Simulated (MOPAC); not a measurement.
# MNDOD run of CH3AlClFSSi (SMILES F[SiH]1C[S][Al]1[Cl])

Aim: the vertical ionisation energy of CH3AlClFSSi at MNDOD, from 2 runs. 

The results are computed with MOPAC 23.2.5.

15 further runs of the same task are left out: 15 set aside as unsound or not needed.

## (1) The structure to begin with

The species is CH3AlClFSSi (9 atoms), meant as a singlet with charge 0. SMILES: `F[SiH]1C[S][Al]1[Cl]`. Geometry: optimised at MNDOD.

Bond lengths: F1–Si2 1.689 Å, Si2–C3 1.949 Å, C3–S4 1.849 Å, Si2–Al5 2.301 Å, S4–Al5 2.118 Å, Al5–Cl6 2.065 Å, Si2–H7 1.428 Å, C3–H8 1.119 Å, C3–H9 1.119 Å. Some angles: F1–Si2–C3 113.3°, F1–Si2–Al5 122.0°, C3–Si2–Al5 84.1°, Si2–C3–S4 100.9°, C3–S4–Al5 91.9°, Si2–Al5–S4 82.9°, Si2–Al5–Cl6 143.6°, S4–Al5–Cl6 133.4°, F1–Si2–H7 107.2°, C3–Si2–H7 110.1°.

## (2) The harmonic vibrations at MNDOD

mol.mop

```
MNDOD FORCE THERMO(298,398,100) AUX(PRECISION=9) THREADS=1
frequencies of CH3AlClFSSi

F      0.831434 1    -1.701399 1    -1.561133 1
Si     0.821261 1    -0.324013 1    -0.583302 1
C     -0.012419 1    -0.616613 1     1.153670 1
S     -1.274007 1     0.734443 1     1.167229 1
Al    -0.775688 1     1.317295 1    -0.806748 1
Cl    -1.521908 1     2.747597 1    -2.096446 1
H      2.179376 1     0.083676 1    -0.414605 1
H      0.688755 1    -0.500264 1     2.017448 1
H     -0.512090 1    -1.610995 1     1.269613 1
```

Run with:

```bash
mopac mol.mop
```

mol.out:

```text
MOPAC v23.2.5
MNDOD CALCULATION RESULTS
[...]
           Empirical Formula: C H3 F Si S Al Cl  =     9 atoms
      MOLECULAR POINT GROUP   :   C1
[...]
 DIPOLE           X         Y         Z       TOTAL
 POINT-CHG.     0.979    -0.060    -0.823     1.281
 HYBRID        -0.631    -0.100     0.795     1.019
 SUM            0.349    -0.160    -0.028     0.385
          GRADIENT NORM =   0.06981
[...]
          ZERO POINT ENERGY      28.748 KCAL/MOL
[...]
 FREQUENCY            79.73         C 3 -- S 4         +21.2% (645.8%)      0.2%
[...]
 FREQUENCY            91.59         Si2 -- C 3         +17.7% (265.7%)      0.6%
[...]
 FREQUENCY          1426.36         C 3 -- H 9         +42.5% ( 59.7%)      2.6%
[...]
 FREQUENCY          2350.59         Si2 -- H 7         +99.3% (100.0%)    100.0%
[...]
 FREQUENCY          3205.47         C 3 -- H 9         +51.8% ( 74.4%)     97.6%
[...]
 FREQUENCY          3253.30         C 3 -- H 8         +52.7% ( 71.9%)     97.3%
[...]
   TEMP. (K)   PARTITION FUNCTION   H.O.F.    ENTHALPY  HEAT CAPACITY ENTROPY
                                   KCAL/MOL   CAL/MOLE    CAL/K/MOL  CAL/K/MOL
 298.00  VIB.     0.8525D+02                  3022.2926    19.0283    18.9764
         ROT.     0.7063D+06                   888.3052     2.9809    29.7449
         INT.     0.6021D+08                  3910.5978    22.0092    48.7213
         TRA.     0.1895D+28                  1480.5087     4.9681    41.0530
         TOT.                     -179.707    5391.1065    26.9773    89.7743
 298.00  VIB.     0.8525D+02                  3022.2926    19.0283    18.9764
         ROT.     0.7063D+06                   888.3052     2.9809    29.7449
[...]
           FORCE CONSTANT IN CARTESIAN COORDINATES (Millidynes/A)
    ATOM   CHEMICAL       X               Y               Z
   NUMBER   SYMBOL  FORCE CONSTANT  FORCE CONSTANT  FORCE CONSTANT
      1       F        6.696254        0.303725        0.270492
      2      Si        7.930555        3.968513        4.319494
      3       C        6.386576        6.686065        6.763331
      4       S        2.263392        2.858663        2.887889
      5      Al        1.231826        3.666817        3.344012
      6      Cl        0.213778        1.385783        1.797831
      7       H        0.649415        1.037854        2.198494
      8       H        2.133430        0.883577        4.171391
      9       H        2.907491        3.450377        0.824019
[...]
 * JOB ENDED NORMALLY *
[...]
```

Run time: 0.46 s. Hardware: 1 thread of Arm Neoverse V2, shared host.

## (3) The doublet cation: a single-point energy at MNDOD

calc.mop

```
MNDOD CHARGE=1 DISP 1SCF DOUBLET UHF AUX(PRECISION=9) THREADS=1
CH3AlClFSSi energy

F 0.831434 1 -1.701399 1 -1.561133 1
Si 0.821261 1 -0.324013 1 -0.583302 1
C -0.012419 1 -0.616613 1 1.153670 1
S -1.274007 1 0.734443 1 1.167229 1
Al -0.775688 1 1.317295 1 -0.806748 1
Cl -1.521908 1 2.747597 1 -2.096446 1
H 2.179376 1 0.083676 1 -0.414605 1
H 0.688755 1 -0.500264 1 2.017448 1
H -0.512090 1 -1.610995 1 1.269613 1
```

Run with:

```bash
mopac calc.mop
```

calc.out:

```text
MOPAC v23.2.5
MNDOD CALCULATION RESULTS
[...]
           Empirical Formula: C H3 F Si S Al Cl  =     9 atoms
      MOLECULAR POINT GROUP   :   C1
[...]
     SCF FIELD WAS ACHIEVED
[...]
                              SUM =         37.93376 KCAL/MOL = FINAL HEAT OF FORMATION
          TOTAL ENERGY            =      -1234.79800 EV
          ELECTRONIC ENERGY       =      -3449.16565 EV
          CORE-CORE REPULSION     =       2214.36765 EV
          COSMO AREA              =        161.28 SQUARE ANGSTROMS
          COSMO VOLUME            =        161.97 CUBIC ANGSTROMS
          IONIZATION POTENTIAL    =         15.476371 EV
          ALPHA SOMO LUMO (EV)    =        -15.476 -5.397
          BETA  SOMO LUMO (EV)    =        -15.524 -9.043
          NO. OF ALPHA ELECTRONS  =         17
          NO. OF BETA  ELECTRONS  =         16
          MOLECULAR WEIGHT        =        156.6131         POINT GROUP:  C1
[...]
                             CARTESIAN COORDINATES
   1    F        0.831434000    -1.701399000    -1.561133000
   2   Si        0.821261000    -0.324013000    -0.583302000
   3    C       -0.012419000    -0.616613000     1.153670000
   4    S       -1.274007000     0.734443000     1.167229000
   5   Al       -0.775688000     1.317295000    -0.806748000
   6   Cl       -1.521908000     2.747597000    -2.096446000
   7    H        2.179376000     0.083676000    -0.414605000
   8    H        0.688755000    -0.500264000     2.017448000
   9    H       -0.512090000    -1.610995000     1.269613000
           Empirical Formula: C H3 F Si S Al Cl  =     9 atoms
      MOLECULAR POINT GROUP   :   C1
[...]
              NET ATOMIC CHARGES AND DIPOLE CONTRIBUTIONS
  ATOM NO.   TYPE          CHARGE      No. of ELECS.   s-Pop       p-Pop       d-Pop
    1          F          -0.218249        7.2182     1.82564     5.39261
    2         Si           0.789741        3.2103     1.03418     1.78266     0.39341
    3          C          -0.376179        4.3762     1.29013     3.08605
    4          S           0.507988        5.4920     1.59505     3.83708     0.05989
    5         Al           0.132215        2.8678     0.96111     1.55222     0.35445
    6         Cl           0.089801        6.9102     1.94121     4.95742     0.01156
    7          H          -0.155728        1.1557     1.15573
    8          H           0.116317        0.8837     0.88368
    9          H           0.114094        0.8859     0.88591
 DIPOLE           X         Y         Z       TOTAL
 POINT-CHG.    -1.228     1.018     3.601     3.939
 HYBRID        -0.139    -0.539     0.666     0.868
 SUM           -1.368     0.479     4.268     4.507
[...]
                    (S**2)  =    0.764129
[...]
 * JOB ENDED NORMALLY *
[...]
```

It took 0.04 s on 1 thread of Arm Neoverse V2, shared host.

## (4) Outcome

At MNDOD:

```
                                          quantity            value
                   run 2, MNDOD: heat of formation  -179.7 kcal/mol
          run 2, MNDOD: lowest harmonic wavenumber          80 cm⁻¹
         run 2, MNDOD: highest harmonic wavenumber        3253 cm⁻¹
                   run 2, MNDOD: zero-point energy     120.3 kJ/mol
                      doublet cation: total energy     -45.37799 Eh
        doublet cation: HOMO energy (over α and β)        -15.48 eV
        doublet cation: LUMO energy (over α and β)         -9.04 eV
                 doublet cation: heat of formation    37.9 kcal/mol
                              doublet cation: ⟨S²⟩            0.764
vertical ionisation energy (to the doublet cation)         9.438 eV
```

In words: The vertical ionisation energy comes to 9.44 eV (218 kcal/mol). All 21 modes (run 2, MNDOD) are real, so the shape is a minimum at this level.
